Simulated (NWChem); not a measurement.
# InHSBr (SMILES [SH][In][Br]) at 4 levels

Aim: a comparison of 4 runs (UHF/STO-3G, UHF/def2-SVP, UPBE/def2-SVPD, UPBE0/def2-SVP) of InHSBr. 

The results are computed with NWChem 7.3.0.

## Step 1: Starting point

The species is InHSBr (4 atoms), meant as a doublet with charge 0. SMILES: `[SH][In][Br]`. The shape is that of a PBE0-D4/def2-TZVP optimisation.

Bond lengths: S1–In2 2.430 Å, In2–Br3 2.505 Å, S1–H4 1.344 Å. Angles: S1–In2–Br3 116.5°, In2–S1–H4 92.9°.

## Step 2: Energy and gradient at UHF/STO-3G (run 1)

Contents of geom.nw:

```
start geom
memory stack 880 mb heap 220 mb global 1100 mb

geometry units angstrom noautosym nocenter noautoz
 S    -1.137400   -0.834500    0.480600
 In    0.480200    0.729600   -0.437100
 Br    2.897200    0.144600   -0.132800
 H    -2.184500   -0.100000    0.068900
end

basis "ao basis" spherical bse
 * library STO-3G
end

scf
 doublet
 uhf
 thresh 1e-08
 maxiter 80
end

task scf gradient
```

Started as:

```bash
$ nwchem geom.nw > geom.out
```

Standard output:

```text
[...]
  functions       =    55
[...]
  wavefunction    = UHF
[...]
         Total SCF energy =  -8621.386353929289
      One electron energy = -13228.430426955651
      Two electron energy =   3984.383720387490
 Nuclear repulsion energy =    622.660352638872
                       Sz =      0.5000
                 Sz(Sz+1) =      0.7500
                      S^2 =      0.7560
[...]
                         UHF ENERGY GRADIENTS
    atom               coordinates                        gradient
                 x          y          z           x          y          z
   1 S      -2.149374  -1.576976   0.908202   -0.014837  -0.026349   0.015345
   2 In      0.907446   1.378744  -0.825999   -0.005014   0.023784  -0.013564
   3 Br      5.474914   0.273254  -0.250956    0.026820  -0.004425   0.002183
   4 H      -4.128106  -0.188973   0.130202   -0.006968   0.006990  -0.003965
[...]
```

Run time: 11 s. Hardware: 1 thread of Intel Xeon Platinum 8488C (Sapphire Rapids), shared host; peak memory 0.099 GiB.

## Step 3: Energy and gradient at UHF/def2-SVP (core potential) (run 2)

Contents of run.py:

```python
from ase import Atoms
from ase.calculators.nwchem import NWChem

system = Atoms(['S', 'In', 'Br', 'H'], positions=[
    [-1.137400, -0.834500, 0.480600],
    [0.480200, 0.729600, -0.437100],
    [2.897200, 0.144600, -0.132800],
    [-2.184500, -0.100000, 0.068900],
])

calc = NWChem(
    label='brhins',
    theory='scf',
    memory='2200 mb',
    basis='def2-SVP',
    basispar='spherical bse',
    scf={'nopen': '1', 'uhf': None, 'thresh': '1e-08', 'maxiter': '80', 'print': 'low'},
    **{'ecp bse': {'In library': 'def2-SVP'}},
)
system.calc = calc

forces = system.get_forces()
print(f"energy = {system.get_potential_energy():.6f} eV")
print("forces (eV/A):")
for s, f in zip(system.symbols, forces):
    print(f"{s:2s} {f[0]:10.5f} {f[1]:10.5f} {f[2]:10.5f}")
```

Started as:

```bash
$ export ASE_NWCHEM_COMMAND="nwchem PREFIX.nwi > PREFIX.nwo"
$ python run.py
```

Standard output:

```text
energy = -85971.216429 eV
forces (eV/A):
S    -0.28992    0.02561   -0.01219
In   -0.07024    0.21834   -0.12470
Br    0.26750   -0.07646    0.04078
H     0.09266   -0.16748    0.09606
```

The calculator wrote brhins.nwi:

```
title "brhins"

permanent_dir brhins

scratch_dir brhins

start brhins

geometry units angstrom nocenter noautosym noautoz
  S  -1.1374000000000000e+00 -8.3450000000000002e-01 4.8060000000000003e-01
  In 4.8020000000000002e-01 7.2960000000000003e-01 -4.3709999999999999e-01
  Br 2.8972000000000002e+00 1.4460000000000001e-01 -1.3280000000000000e-01
  H  -2.1844999999999999e+00 -1.0000000000000001e-01 6.8900000000000003e-02
end

memory 2200 mb

basis spherical bse noprint
   * library def2-SVP
end

scf
  nopen 1
  uhf
  thresh 1e-08
  maxiter 80
  print low
end
ecp bse
  In library def2-SVP
end

task scf gradient
```

brhins.nwo:

```text
Northwest Computational Chemistry Package (NWChem) 7.3.0
             --------------------------------------------------------

           Job information
           ---------------

    nwchem branch   = 7.3.0
    use scalapack   = T
    input           = brhins.nwi
    prefix          = brhins.
    data base       = brhins/brhins.db
    status          = startup
    nproc           =        1

           Memory information
           ------------------

    heap     =     72089594 doubles =      550.0 Mbytes
    stack    =     72089599 doubles =      550.0 Mbytes
    global   =    144179200 doubles =     1100.0 Mbytes (distinct from heap & stack)
    total    =    288358393 doubles =     2200.0 Mbytes
    verify   = yes
    hardfail = no

           Directory information
           ---------------------

  0 permanent = brhins
  0 scratch   = brhins

                                NWChem Input Module
                                -------------------

                                      brhins
                                      ------

[... 25 lines left out ...]
            Nuclear Dipole moment (a.u.)
[... 50 lines left out ...]
  beta  electrons =    36
  charge          =   0.00
  wavefunction    = UHF
  input vectors   = atomic
  output vectors  = brhins/brhins.movecs
  use symmetry    = F
  symmetry adapt  = F

 Forming initial guess at       0.1s

 Starting SCF solution at       0.8s

       Final UHF  results
       ------------------

         Total SCF energy =  -3159.383956101368
      One electron energy =  -5092.970826164435
      Two electron energy =   1620.703743968673
 Nuclear repulsion energy =    312.883126094394

                       Sz =      0.5000
                 Sz(Sz+1) =      0.7500
                      S^2 =      0.7652

        Time for solution =     26.4s

                              NWChem Gradients Module
                              -----------------------

                         UHF ENERGY GRADIENTS

    atom               coordinates                        gradient
                 x          y          z           x          y          z
   1 S      -2.149374  -1.576976   0.908202    0.005638  -0.000498   0.000237
   2 In      0.907446   1.378744  -0.825999    0.001366  -0.004246   0.002425
   3 Br      5.474914   0.273254  -0.250956   -0.005202   0.001487  -0.000793
   4 H      -4.128106  -0.188973   0.130202   -0.001802   0.003257  -0.001868

 Task  times  cpu:       34.1s     wall:       34.1s
 Total times  cpu:       34.2s     wall:       34.2s
```

Run time: 35 s. Hardware: 1 thread of Intel Xeon Platinum 8488C (Sapphire Rapids), shared host; peak memory 0.1 GiB.

Run 3 isn't shown in full; the table further down has it.

## Step 4: Energy and gradient at UPBE0/def2-SVP (core potential) (run 4)

Contents of m1.xyz:

```xyz
4

S     -1.137400    -0.834500     0.480600
In     0.480200     0.729600    -0.437100
Br     2.897200     0.144600    -0.132800
H     -2.184500    -0.100000     0.068900
```

Contents of m1.nw:

```
start m1
memory stack 880 mb heap 220 mb global 1100 mb

geometry units angstroms noautosym nocenter noautoz
   load format xyz m1.xyz
end

basis spherical bse
   S library def2-SVP
   In library def2-SVP
   Br library def2-SVP
   H library def2-SVP
end

ecp bse
   In library def2-SVP
end

dft
   xc pbe0
   mult 2
   grid xfine
   convergence energy 1e-08
   iterations 100
   mulliken
   noprint "final vectors analysis"
end

task dft gradient
```

Started as:

```bash
$ nwchem m1.nw > m1.out
```

Standard output:

```text
[...]
          Wavefunction type:  spin polarized.
          No. of atoms     :     4
          No. of electrons :    73
[...]
          Charge           :     0
          Spin multiplicity:     2
[...]
          AO basis - number of functions:    81
[...]
              XC Information
              --------------
                         PBE0 Method XC Functional
                     Hartree-Fock (Exact) Exchange  0.250
          PerdewBurkeErnzerhof Exchange Functional  0.750
            Perdew 1991 LDA Correlation Functional  1.000 local
           PerdewBurkeErnz. Correlation Functional  1.000 non-local
[...]
 d= 0,ls=0.0,diis     1  -3162.2207549711 -3.48D+03  1.02D-02  8.85D-02     3.4
[...]
 d= 0,ls=0.0,diis    11  -3162.2789081012 -2.95D-09  2.51D-07  1.18D-10    31.4
[...]
         Total DFT energy =    -3162.278908101156
      One electron energy =    -5092.738838737482
           Coulomb energy =     1751.309566156827
    Exchange-Corr. energy =     -133.732761614896
 Nuclear repulsion energy =      312.883126094395
[...]
      Total Density - Mulliken Population Analysis
     ---------------------------------------------
    Atom       Charge   Shell Charges
 -----------   ------   -------------------------------------------------------
    1 S   16    16.23   2.00  1.99  1.25  0.63  5.93  1.78  2.63  0.04
    2 In  21    20.57  -0.60  2.60  1.06  0.38  2.77  3.23  0.77  0.24  9.65  0.47
    3 Br  35    35.29   2.00  2.00  1.99  1.44  0.53  6.00  5.98  2.33  3.01  8.20  1.74  0.07
    4 H    1     0.90   0.70  0.16  0.03
[...]
      <S2> =      0.7548 (Exact =     0.7500)
[...]
  wavefunction    = open shell
                         DFT ENERGY GRADIENTS
    atom               coordinates                        gradient
                 x          y          z           x          y          z
   1 S      -2.149374  -1.576976   0.908202    0.000145   0.005746  -0.003301
   2 In      0.907446   1.378744  -0.825999    0.000721  -0.004471   0.002563
   3 Br      5.474914   0.273254  -0.250956   -0.004368   0.001047  -0.000551
   4 H      -4.128106  -0.188973   0.130202    0.003502  -0.002322   0.001289
[...]
```

It took 42 s on 1 thread of Intel Xeon Platinum 8488C (Sapphire Rapids), shared host; peak memory 0.14 GiB.

## Step 5: All runs side by side

| run | level | core potential | iteration cap | energy (Eh) | ⟨S²⟩ | largest force (eV/Å) | wall time |
| --- | --- | --- | --- | --- | --- | --- | --- |
| 1 | UHF/STO-3G | – | 80 | -8621.386354 | 0.756 | 1.744 | 11 s |
| 2 | UHF/def2-SVP (core potential) | def2-SVP | 80 | -3159.383956 | 0.765 | 0.291 | 35 s |
| 3 | UPBE/def2-SVPD (core potential) | def2-SVPD | 100 | -3162.169153 | 0.752 | 0.794 | 57 s |
| 4 | UPBE0/def2-SVP (core potential) | def2-SVP | 100 | -3162.278908 | 0.755 | 0.341 | 42 s |

## Step 6: Results

| quantity | value |
| --- | --- |
| run 4: total energy | -3162.27891 Eh |
| run 4: dipole moment | 3.12 D |
| run 4: ⟨S²⟩ | 0.755 |
| run 4: largest force on an atom | 0.341 eV/Å |

**Reading.** Totals of different functionals can't be ranked against each other. Some runs of one species differ in core potentials or relativity; totals across that change don't compare. In run 1 the basis is minimal, so the values are rough. In run 1 relativity is left out where basis or elements ask for it. All runs together took 2.4 min, the longest 57 s.
